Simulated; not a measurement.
# MgS3: from a guess to a relaxed structure, part 2 of 2

Aim: relax a trial structure of MgS3 and see where it ends.

DFT PBE, scalar-relativistic, plane waves, PAW.

### 4 Final relaxation

The end of the coarse run is made exact in the group found at a tolerance of 0.06 Å and reduced to its primitive cell.

input.yaml

```yaml
crystal:
  lattice:
    - [2.566919185, 1.4820114825, 3.5148783993]
    - [-2.566919185, 1.4820114825, 3.5148783993]
    - [0.0, -2.9640229649, 3.5148783993]
  atoms:
    - { symbol: Mg, position: [0.3628225057, 0.3628225057, 0.3628225057] }
    - { symbol: S, position: [0.7355072163, 0.2315072018, 0.7355072163] }
    - { symbol: S, position: [0.7355072163, 0.7355072163, 0.2315072018] }
    - { symbol: S, position: [0.2315072018, 0.7355072163, 0.7355072163] }
basis:
  ecutwfc: 420
kpoints:
  mp_grid: { grid: [12, 12, 12] }
hamiltonian:
  xc: pbe
scf:
  occupations: { method: gaussian, width: 0.1 }
output:
  forces: true
  stress: true
  eigenvalues: true
relax:
  adjacent_minimum: "off"
  f_tol: 0.01
  max_steps: 80
  cell: { stress_tol: 0.05 }
```

Launch:

```console
> dft run input.yaml --threads 1 --pin off --max-ram 2560MiB --backend cpu --events-out ev --progress --plain --runs-dir out
```

The program printed:

```text
Warning: RAYON_NUM_THREADS=1 ignored (pool sized by the plan → 1); use --threads N
Engine: dft, x86_64-unknown-linux-gnu
Pseudopotentials: kind: paw
Pseudopotential: Mg, paw, valence charge 10, recommended cutoff 420 eV (normal), Mg.paw
Pseudopotential: S, paw, valence charge 6, recommended cutoff 420 eV (normal), S.paw
Functional definition: PBE
  parameter kappa = 0.804
  parameter beta = 0.06672455060314922
  exchange = pbe_x(kappa = kappa, mu = beta*pi^2/3)
  correlation = pbe_c(beta = beta)
Crystal: 4 atoms, lattice volume = 80.228 Å³
Basis set: ecut = 420 eV, 1607 PW (Γ), exchange–correlation on 64×64×64 points (8 copies of the dense FFT grid, shifted against one another)
Bands: 18, of which v1, the nominal top of the filled ones, is band 14 counted from 1 (13 counted from 0)
Symmetry: 6 space group operations
Space group: R3m (ITA 160), of the structure as read, at distance tolerance 4.3e-5 Å
k-points: 189 of 1728 (time reversal used)
Non-local potential: Mg, projectors of the file, l = 0: 3, l = 1: 2, l = 2: 1
Non-local potential: S, projectors of the file, l = 0: 2, l = 1: 2, l = 2: 2
PAW form: soft (Blöchl's): semilocal exchange-correlation on the pseudo side does not see the compensation charge
PAW one-centre angular grid: Mg, 110 points (default); XC on 64 Gauss nodes
PAW one-centre angular grid: S, 110 points (default); XC on 64 Gauss nodes
Initial density: superposition of atomic densities (neutral atoms: chi_scale 0, normalization atom), corrected by the library's trained network
Initial wavefunctions: pseudopotential atomic-orbital guess
Functional: x = pbe(κ = 0.804, μ = 0.2195149727645171), c = pbe(β = 0.06672455060314922)
SCF iter   1: F=—  HF=-4630.572818 eV  |F-HF|=—  |Δ(HF+E_count)|=         —  Δρ=3.87e-3  dr2=1.40e-2  ethr=1.77e-3  ⟨swp⟩=6.7  Hψ=18142  notcnv=0
preconditioner: auto → LDOS  [metal: Δε(μ)=0.001 eV  Ē_g=9.064 eV  σ=0.100 eV  W_gap=0.01  n_scr=14 (ndim 8)  ℏωp=18.5 eV  f_vac=0.027  D(μ)=2.64/eV (n_scr^D=14)  β→1.0]
SCF iter   2: F=—  HF=-4630.568894 eV  |F-HF|=—  |Δ(HF+E_count)|=   3.92e-3  Δρ=1.37e-3  dr2=1.28e-3  ethr=5.01e-5  ⟨swp⟩=2.0  Hψ=7344  notcnv=0  defer=26
SCF iter   3: F=—  HF=-4630.568750 eV  |F-HF|=—  |Δ(HF+E_count)|=   1.44e-4  Δρ=3.16e-4  dr2=1.08e-4  ethr=4.59e-6  ⟨swp⟩=2.0  Hψ=5234  notcnv=0  defer=26
SCF iter   4: F=—  HF=-4630.568746 eV  |F-HF|=—  |Δ(HF+E_count)|=   3.53e-6  Δρ=1.06e-4  dr2=1.28e-5  ethr=3.86e-7  ⟨swp⟩=2.0  Hψ=4669  notcnv=0  defer=26
SCF iter   5: F=—  HF=-4630.568792 eV  |F-HF|=—  |Δ(HF+E_count)|=   4.61e-5  Δρ=2.86e-5  dr2=9.36e-7  ethr=4.57e-8  ⟨swp⟩=2.0  Hψ=4676  notcnv=0  defer=26
SCF iter   6: F=-4630.568792 eV  HF=-4630.568792 eV  |F-HF|=5.40e-9  |Δ(HF+E_count)|=   1.21e-8  Δρ=6.94e-6  dr2=4.94e-8  ethr=3.57e-10  ⟨swp⟩=7.2  Hψ=17275  notcnv=0
SCF 1 converged in 6 iterations: F = -4630.568792 eV  dr2 = 4.94e-8
relax step   1: F+E_penalty+E_count = -4630.56879215 eV  Δ(F+E_penalty+E_count) = +0.000e0 eV  max|allowed force component| = 6.726e-2 eV/Å  Δτ_max = 0.0000 Å  P = -0.474 GPa  Ω = 80.228 Å³  (6 SCF iters, dr2 threshold 1.00e-7 eV, accepted)
Crystal: 4 atoms, lattice volume = 80.205 Å³
Basis set: ecut = 420 eV, 1613 PW (Γ), exchange–correlation on 64×64×64 points (8 copies of the dense FFT grid, shifted against one another)
Initial density: handed on by an earlier stage of this run
Initial wavefunctions: those handed on with the density
iter 1 solved again at ethr=2.91e-6 eV; its pass at ethr=3.10e-3 eV (dr2=8.16e-4 eV) is discarded
SCF iter   1: F=—  HF=-4630.571325 eV  |F-HF|=—  |Δ(HF+E_count)|=         —  Δρ=1.26e-3  dr2=8.83e-4  ethr=2.91e-6  ⟨swp⟩=1.9  Hψ=19913  notcnv=0
preconditioner: auto → LDOS  [metal: Δε(μ)=0.006 eV  Ē_g=9.095 eV  σ=0.100 eV  W_gap=0.03  n_scr=14 (ndim 8)  ℏωp=18.5 eV  f_vac=0.028  D(μ)=2.65/eV (n_scr^D=14)  β→1.0]
SCF iter   2: F=—  HF=-4630.571221 eV  |F-HF|=—  |Δ(HF+E_count)|=   1.04e-4  Δρ=2.53e-4  dr2=5.71e-5  ethr=2.91e-6  ⟨swp⟩=2.0  Hψ=5857  notcnv=0
SCF iter   3: F=—  HF=-4630.571263 eV  |F-HF|=—  |Δ(HF+E_count)|=   4.26e-5  Δρ=1.03e-4  dr2=1.38e-5  ethr=2.04e-7  ⟨swp⟩=3.0  Hψ=6015  notcnv=0
SCF iter   4: F=-4630.571260 eV  HF=-4630.571260 eV  |F-HF|=1.68e-7  |Δ(HF+E_count)|=   3.20e-6  Δρ=1.71e-5  dr2=2.01e-7  ethr=1.43e-9  ⟨swp⟩=4.6  Hψ=17087  notcnv=0
SCF 2 converged in 4 iterations: F = -4630.571260 eV  dr2 = 2.01e-7
relax step   2: F+E_penalty+E_count = -4630.57126030 eV  Δ(F+E_penalty+E_count) = -2.468e-3 eV  max|allowed force component| = 3.973e-2 eV/Å  Δτ_max = 0.0145 Å  P = -0.129 GPa  Ω = 80.205 Å³  energy of the carried Pulay correction = +6.624e-7 eV  (4 SCF iters, dr2 threshold 4.00e-7 eV, accepted)
Crystal: 4 atoms, lattice volume = 79.987 Å³
Basis set: ecut = 420 eV, 1601 PW (Γ), exchange–correlation on 64×64×64 points (8 copies of the dense FFT grid, shifted against one another)
iter 1 solved again at ethr=1.48e-7 eV; its pass at ethr=3.10e-3 eV (dr2=4.15e-5 eV) is discarded
SCF iter   1: F=—  HF=-4630.571546 eV  |F-HF|=—  |Δ(HF+E_count)|=         —  Δρ=1.78e-4  dr2=4.27e-5  ethr=1.48e-7  ⟨swp⟩=2.2  Hψ=19329  notcnv=0
preconditioner: auto → LDOS  [metal: Δε(μ)=0.005 eV  Ē_g=9.102 eV  σ=0.100 eV  W_gap=0.03  n_scr=14 (ndim 8)  ℏωp=18.6 eV  f_vac=0.027  D(μ)=2.65/eV (n_scr^D=14)  β→1.0]
SCF iter   2: F=—  HF=-4630.571584 eV  |F-HF|=—  |Δ(HF+E_count)|=   3.83e-5  Δρ=1.13e-4  dr2=1.88e-5  ethr=1.48e-7  ⟨swp⟩=2.0  Hψ=5865  notcnv=0
SCF iter   3: F=—  HF=-4630.571578 eV  |F-HF|=—  |Δ(HF+E_count)|=   5.40e-6  Δρ=2.56e-5  dr2=9.02e-7  ethr=6.71e-8  ⟨swp⟩=2.0  Hψ=4729  notcnv=0
SCF iter   4: F=-4630.571578 eV  HF=-4630.571578 eV  |F-HF|=1.27e-8  |Δ(HF+E_count)|=   1.84e-7  Δρ=5.23e-6  dr2=1.57e-8  ethr=3.81e-10  ⟨swp⟩=3.1  Hψ=14045  notcnv=0
SCF 3 converged in 4 iterations: F = -4630.571578 eV  dr2 = 1.57e-8
relax step   3: F+E_penalty+E_count = -4630.57157831 eV  Δ(F+E_penalty+E_count) = -3.180e-4 eV  max|allowed force component| = 2.275e-2 eV/Å  Δτ_max = 0.0020 Å  P = +0.015 GPa  Ω = 79.987 Å³  energy of the carried Pulay correction = +7.037e-6 eV  (4 SCF iters, dr2 threshold 1.07e-7 eV, accepted)
Crystal: 4 atoms, lattice volume = 79.982 Å³
iter 1 solved again at ethr=6.23e-8 eV; its pass at ethr=3.10e-3 eV (dr2=1.74e-5 eV) is discarded
SCF iter   1: F=—  HF=-4630.571627 eV  |F-HF|=—  |Δ(HF+E_count)|=         —  Δρ=1.66e-4  dr2=1.61e-5  ethr=6.23e-8  ⟨swp⟩=3.4  Hψ=20707  notcnv=0
preconditioner: auto → LDOS  [metal: Δε(μ)=0.005 eV  Ē_g=9.102 eV  σ=0.100 eV  W_gap=0.03  n_scr=14 (ndim 8)  ℏωp=18.6 eV  f_vac=0.027  D(μ)=2.66/eV (n_scr^D=14)  β→1.0]
SCF iter   2: F=—  HF=-4630.571669 eV  |F-HF|=—  |Δ(HF+E_count)|=   4.24e-5  Δρ=6.11e-5  dr2=5.27e-6  ethr=5.75e-8  ⟨swp⟩=2.0  Hψ=5863  notcnv=0
SCF iter   3: F=—  HF=-4630.571668 eV  |F-HF|=—  |Δ(HF+E_count)|=   1.31e-6  Δρ=1.88e-5  dr2=4.78e-7  ethr=1.88e-8  ⟨swp⟩=2.0  Hψ=4729  notcnv=0
SCF iter   4: F=-4630.571668 eV  HF=-4630.571668 eV  |F-HF|=4.90e-9  |Δ(HF+E_count)|=   1.11e-7  Δρ=3.44e-6  dr2=6.27e-9  ethr=1.15e-10  ⟨swp⟩=3.1  Hψ=14025  notcnv=0
SCF 4 converged in 4 iterations: F = -4630.571668 eV  dr2 = 6.27e-9
relax step   4: F+E_penalty+E_count = -4630.57166771 eV  Δ(F+E_penalty+E_count) = -8.940e-5 eV  max|allowed force component| = 3.277e-3 eV/Å  Δτ_max = 0.0021 Å  P = +0.016 GPa  Ω = 79.982 Å³  energy of the carried Pulay correction = +7.193e-6 eV  (4 SCF iters, dr2 threshold 3.23e-8 eV, accepted)
Initial wavefunctions: pseudopotential atomic-orbital guess (no wavefunctions were taken with the density)
iter 1 solved again at ethr=4.52e-7 eV; its pass at ethr=3.10e-3 eV (dr2=1.27e-4 eV) is discarded
SCF iter   1: F=—  HF=-4630.571614 eV  |F-HF|=—  |Δ(HF+E_count)|=         —  Δρ=6.10e-6  dr2=7.67e-9  ethr=4.52e-7  ⟨swp⟩=3.0  Hψ=27238  notcnv=0
eigensolver tolerance schedule: the retry pair's looser diagonalisation over-reported the residual by 16517.18 of it (diagonalisation noise at an unbounded share of the residual, at the tolerance the schedule requests for it); recorded, not acted on — ethr = c·dr2/N_el stays at c = 1.0e-1
SCF iter   2: F=—  HF=-4630.571659 eV  |F-HF|=—  |Δ(HF+E_count)|=   4.49e-5  Δρ=1.97e-6  dr2=2.46e-9  ethr=2.74e-11  ⟨swp⟩=3.1  Hψ=8112  notcnv=0
SCF iter   3: F=—  HF=-4630.571659 eV  |F-HF|=—  |Δ(HF+E_count)|=  9.82e-11  Δρ=7.21e-7  dr2=3.87e-10  ethr=8.79e-12  ⟨swp⟩=3.0  Hψ=6192  notcnv=0
SCF iter   4: F=—  HF=-4630.571659 eV  |F-HF|=—  |Δ(HF+E_count)|=  3.66e-10  Δρ=2.18e-7  dr2=4.01e-11  ethr=1.38e-12  ⟨swp⟩=2.0  Hψ=4729  notcnv=0
SCF iter   5: F=-4630.571659 eV  HF=-4630.571659 eV  |F-HF|=5.46e-12  |Δ(HF+E_count)|=  1.09e-11  Δρ=6.81e-8  dr2=2.21e-12  ethr=1.00e-12  ⟨swp⟩=4.3  Hψ=12347  notcnv=0
SCF 5 converged in 5 iterations: F = -4630.571659 eV  dr2 = 2.21e-12
relax step   5: F+E_penalty+E_count = -4630.57165908 eV  Δ(F+E_penalty+E_count) = +8.628e-6 eV  max|allowed force component| = 3.292e-3 eV/Å  Δτ_max = 0.0000 Å  P = +0.016 GPa  Ω = 79.982 Å³  stress off target by 1.82e-2 GPa  SCF on the basis re-selected at this cell (its energy is not comparable with the rows above)  (5 SCF iters)
basis re-selected at this cell: Δ(F+E_penalty+E_count) = +8.628e-6 eV, ΔP = +0.000 GPa vs the last step (what re-selecting the basis moved, of the pressure what is left beyond the Pulay correction that the steps carried, after the strain that the cell walked since its last selection, with what the two solves' SCF thresholds leave and, on support functions, any second-order correction that the steps lacked; it is no measure of the basis error at this ecutwfc). This SCF's stress stands 1.82e-2 GPa from its target on what of the cell is left free (relax.cell.stress_tol is 5.00e-2 GPa) and its largest allowed force component is 3.29e-3 eV/Å (relax.f_tol is 1.00e-2 eV/Å): within both
SCF converged after 5 iterations
Free energy (F): -4630.571659 eV
Harris-Foulkes:  -4630.571659 eV  (|F-HF|=5.46e-12)
Internal energy: -4630.558388 eV  (E = F + TS)
E sigma→0 (E₀):  -4630.565023 eV
Entropy (-TS):   -0.013272 eV (-3.318 meV/atom)
Fermi energy:    6.316691 eV
--- Per-component energies (eV) ---
  E_band       = -360.544974
  E_kinetic    = 393.031069
  E_local      = -2052.917286  (includes V_loc(G=0)·N_el)
  E_nonlocal   = 182.496561
  E_hartree    = 729.834528
  E_xc         = -319.293753
  E_vxc        = -298.390860  (∫ρ·V_xc dr)
  E_paw        = -2093.726844  (= ΣΔE_a)
  E_vpaw       = -44.433532  (= ΣTr[D̂ρ^β])
  E_aug_tail   = 0.000001  (compensation charges beyond the density's cutoff)
  E_ewald      = -1469.982665
  E_smearing   = -0.013272  (= −TS)
  E_closure    = 0.000000  (closes the sum)
  Σ components = -4630.571659   (vs F -4630.571659, Δ=0.00e0)
--- Forces (eV/Å), atoms counted from 1 ---
  atom   1  Mg    -0.00000000    -0.00000000    -0.00135848
  atom   2  S      0.00285072    -0.00164586     0.00045247
  atom   3  S      0.00000000     0.00329173     0.00045247
  atom   4  S     -0.00285072    -0.00164586     0.00045247
  max |Σ_I F_I| component: 1.06e-6 eV/Å
--- Stress (GPa, compression-positive) ---
        0.018198      -0.000000       0.000000
       -0.000000       0.018198      -0.000000
        0.000000      -0.000000       0.011476
  P = ⅓ Tr σ = 0.0160 GPa (0.160 kbar)
--- Band table (eV; the first three rows and the last of 189) ---
  k-point 0: bands = ["-70.3033", "-37.0634", "-37.0525", "-37.0525", "-9.2974", "-4.6725", "-4.6725", "-1.2377", "1.2468", "1.2468", "2.9980", "4.6543", "4.6543", "6.7686", "8.4744", "9.7816", "9.7816", "10.3246"]
  k-point 1: bands = ["-70.3033", "-37.0634", "-37.0525", "-37.0525", "-9.2555", "-4.8603", "-4.6856", "-1.0354", "1.2468", "1.3373", "2.9893", "4.5709", "4.6091", "6.9269", "8.2842", "9.4649", "9.7202", "10.3896"]
  k-point 2: bands = ["-70.3033", "-37.0634", "-37.0525", "-37.0525", "-9.1313", "-5.3147", "-4.7206", "-0.5667", "1.2876", "1.6033", "2.9782", "4.3565", "4.4921", "7.3597", "7.7164", "8.6603", "9.6279", "10.3743"]
  k-point 188: bands = ["-70.3033", "-37.0637", "-37.0525", "-37.0525", "-8.8979", "-4.8430", "-4.8430", "-1.3860", "0.2241", "0.9761", "0.9761", "5.6403", "5.6403", "7.4425", "8.6759", "9.9208", "9.9208", "12.1510"]
--- Relaxed structure (4 steps of the walk, 4 accepted, 1 SCFs on fresh bases) ---
  F+E_penalty+E_count = -4630.57165908 eV   max|allowed force component| = 3.292e-3 eV/Å   (the final SCF, on the basis selected at the relaxed cell)
  cell:  # Å, volume = 79.9821 Å³
    - [2.5568021810299046, 1.4761704274989849, 3.5318947677614014]
    - [-2.5568021810299046, 1.4761704274989849, 3.5318947677614014]
    - [1.663450629434442e-33, -2.9523408549477277, 3.5318947677824]
  atoms:
    - { symbol: Mg, position: [0.36445095825359997, 0.36445095825359997, 0.36445095825359997] }
    - { symbol: S, position: [0.7356069479083351, 0.2296792860297303, 0.7356069479083351] }
    - { symbol: S, position: [0.7356069479083349, 0.7356069479083349, 0.22967928602973003] }
    - { symbol: S, position: [0.2296792860297303, 0.7356069479083351, 0.7356069479083351] }
```

Run time: 92 s. Hardware: 1 thread of Intel Xeon Platinum 8488C (Sapphire Rapids), shared host; peak memory 0.63 GiB.

Relaxation path:

| step | E - E(step 1) (eV/cell) | largest force component (eV/Å) | pressure (GPa) | volume (Å³) |
| --- | --- | --- | --- | --- |
| 1 | 0.0000 | 0.0673 | -0.47 | 80.23 |
| 2 | -0.0025 | 0.0397 | -0.13 | 80.21 |
| 3 | -0.0028 | 0.0227 | 0.02 | 79.99 |
| 4 | -0.0029 | 0.0033 | 0.02 | 79.98 |
| 5 | -0.0029 | 0.0033 | 0.02 | 79.98 |

Step 1 is the start. Step 5 repeats the geometry before it on a plane-wave basis chosen anew for that cell, so its energy need not be comparable with the rows above.

Lengths and angles in the start's conventional setting:

|  | before | after | change |
| --- | --- | --- | --- |
| a (Å) | 5.134 | 5.114 | -0.4 % |
| b (Å) | 5.134 | 5.114 | -0.4 % |
| c (Å) | 10.545 | 10.596 | +0.5 % |
| volume (Å³/atom) | 20.06 | 20.00 | -0.3 % |
| shortest distance (Å) | 2.546 | 2.526 | -0.8 % |
| space group (0.01 Å) | R3m | R3m | same |

Forces and stress were held to the start's 6 operations: a distortion of lower symmetry was not tested.

### 5 Changing settings: eigensolver.kind davidson

input.yaml, as its differences from that of step 4:

```diff
@@ -18,6 +18,7 @@
   occupations: { method: gaussian, width: 0.1 }
+  eigensolver: { kind: davidson }
 output:
   forces: true
+  eigenvalues: true
   stress: true
-  eigenvalues: true
 relax:
```

Launch:

```console
> dft run input.yaml --threads 1 --pin off --max-ram 2560MiB --backend cpu --events-out ev --progress --plain --runs-dir out
```

The program printed, cut to the lines that bear on the results:

```text
Warning: RAYON_NUM_THREADS=1 ignored (pool sized by the plan → 1); use --threads N
[...]
Pseudopotentials: kind: paw
Pseudopotential: Mg, paw, valence charge 10, recommended cutoff 420 eV (normal), Mg.paw
Pseudopotential: S, paw, valence charge 6, recommended cutoff 420 eV (normal), S.paw
Functional definition: PBE
[...]
Crystal: 4 atoms, lattice volume = 80.228 Å³
Basis set: ecut = 420 eV, 1607 PW (Γ), exchange–correlation on 64×64×64 points (8 copies of the dense FFT grid, shifted against one another)
Bands: 18, of which v1, the nominal top of the filled ones, is band 14 counted from 1 (13 counted from 0)
Symmetry: 6 space group operations
Space group: R3m (ITA 160), of the structure as read, at distance tolerance 4.3e-5 Å
k-points: 189 of 1728 (time reversal used)
[...]
--- Band table (eV; the first three rows and the last of 189) ---
  k-point 0: bands = ["-70.3033", "-37.0634", "-37.0525", "-37.0525", "-9.2973", "-4.6725", "-4.6725", "-1.2377", "1.2468", "1.2468", "2.9980", "4.6543", "4.6543", "6.7686", "8.4744", "9.7816", "9.7816", "10.3246"]
[...]
--- Relaxed structure (4 steps of the walk, 4 accepted, 1 SCFs on fresh bases) ---
  F+E_penalty+E_count = -4630.57165909 eV   max|allowed force component| = 3.277e-3 eV/Å   (the final SCF, on the basis selected at the relaxed cell)
  cell:  # Å, volume = 79.9820 Å³
    - [2.5568022805079913, 1.4761704849326849, 3.5318901298009124]
    - [-2.5568022805079913, 1.4761704849326849, 3.5318901298009124]
    - [6.910807888363005e-33, -2.9523409698151277, 3.5318901298219108]
  atoms:
    - { symbol: Mg, position: [0.36445093239585186, 0.36445093239585186, 0.36445093239585186] }
    - { symbol: S, position: [0.7356071245595828, 0.229678958584983, 0.7356071245595828] }
    - { symbol: S, position: [0.7356071245595828, 0.7356071245595828, 0.22967895858498294] }
    - { symbol: S, position: [0.229678958584983, 0.7356071245595828, 0.7356071245595828] }
```

Wall time 1.8 min (1 thread of Intel Xeon Platinum 8488C (Sapphire Rapids), shared host); peak memory 0.52 GiB.

```tsv
run	ending	energy change	pressure (GPa)	gap (eV)	force (eV/Å)	cycles	time
step 4	converged	0	0.0	0.00	0.00	-	92 s
variant	converged	0.0 meV/atom	0.0	0.00	0.00	-	1.8 min
```

Energy and cycle count are those of the reference, so the change (solver) left the result and the number of cycles as they were.

### 6 What came out

The summary covers parts 1 to 2. Changes of volume or cell count from the first structure of part 1.

| quantity | value |
| --- | --- |
| symmetry at the end (tolerance 0.05 Å) | space group R3m (No. 160) |
| conventional cell | a = 5.114 Å, b = 5.114 Å, c = 10.596 Å, α = 90.00°, β = 90.00°, γ = 120.00° |
| volume | 20.00 Å³/atom |
| energy over the elements | -0.15 eV/atom |
| gap on the mesh | none (metal) |

What this shows: The space group R3m (No. 160) is kept, and the volume per atom shrinks by 22.1 % from the first guess. It lies below the elements, which doesn't yet make it stable: competing phases were not computed in this session. No finished test with a distortion of lower symmetry is shown, so the end may be a saddle point. The final runs have no spin polarisation, so no magnetic state was tried and one may lie lower.
